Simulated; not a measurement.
# GaAsBr: the cost of one run

Program: an electronic-structure code. Level of theory: DFT PBE+D3(BJ), scalar-relativistic, plane waves, PAW. These are calculated values, not measurements.

7 further runs of the same task are left out: 7 set aside as unsound or not needed. Runs told in other sessions of the task aren't counted.

## 1. The starting structure

Symmetry: P3m1, No. 156, trigonal system. The conventional cell has a = 4.024 Å, b = 4.024 Å, c = 28.000 Å, α = 90.00°, β = 90.00°, γ = 120.00°. Ga (site symmetry 3m) has 3 As at 2.40 Å in its first shell of neighbours. As (site symmetry 3m) is surrounded by 3 Ga at 2.40 Å.

Coordinates:

```xyz
2
Lattice="4.0242 0.0000 0.0000 -2.0121 3.4850 0.0000 0.0000 0.0000 28.0000" Properties=species:S:1:pos:R:3 pbc="T T T"
Ga    0.0000    2.3233   14.2938
As    2.0121    1.1617   13.7062
```

This sheet was relaxed beforehand with the same method; its gap on the mesh is 1.23 eV.

## 3. Plan of the scan

Atoms count from 1 in the order of the input.

Br is moved over the surface cell at a fixed height above a rigid substrate; the origin of the map has the adsorbate above Ga1; the height is held at 2.20 Å.

First coordinate, position of Br3 along the first surface vector, from above Ga1: 9 values from 0.000 to 0.889, periodic. Second coordinate, position of Br3 along the second surface vector, from above Ga1: 9 values from 0.000 to 0.889, periodic.

Nothing else is relaxed. Points are written as (first, second).

The two vectors of the plane (Å): (4.024, 0.000, 0.000); (-2.012, 3.485, 0.000).

(The set-up runs are not shown.)

## 4. The run at (0/9, 4/9) of the map's two axes

input.yaml

```yaml
crystal:
  lattice:
    - [4.0241507464, 0.0, 0.0]
    - [-2.0120753732, 3.4850167751, 0.0]
    - [0.0, 0.0, 17.5876032305]
  atoms:
    - { symbol: Ga, position: [0.3333333333, 0.6666666667, 0.2608430023] }
    - { symbol: As, position: [0.6666666667, 0.3333333333, 0.2274329224] }
    - { symbol: Br, position: [0.3333333333, 1.1111111111, 0.3859311096], spin: 1.0 }
basis:
  ecutwfc: 420
kpoints:
  mp_grid: { grid: [9, 9, 1] }
hamiltonian:
  xc: pbe
  pseudopotentials: { kind: paw, paw: { folder: soft_1 } }
  dispersion: d3bj
scf:
  occupations: { method: gaussian, width: 0.05 }
output:
  forces: true
  eigenvalues: true
  populations: true
magnetization:
  spin_polarized: true
efield:
  axis: 3
  dipole_correction: true
  ramp_width: 0.04
```

Started as:

```bash
dft run input.yaml --threads 1 --pin off --max-ram 3072MiB --backend cpu --events-out ev --progress --plain --runs-dir out
```

**Question.** How long does this run take on 1 thread of Arm Neoverse V1, shared host, and how much memory does it need?

About 80 s, with a peak of 0.64 GiB.
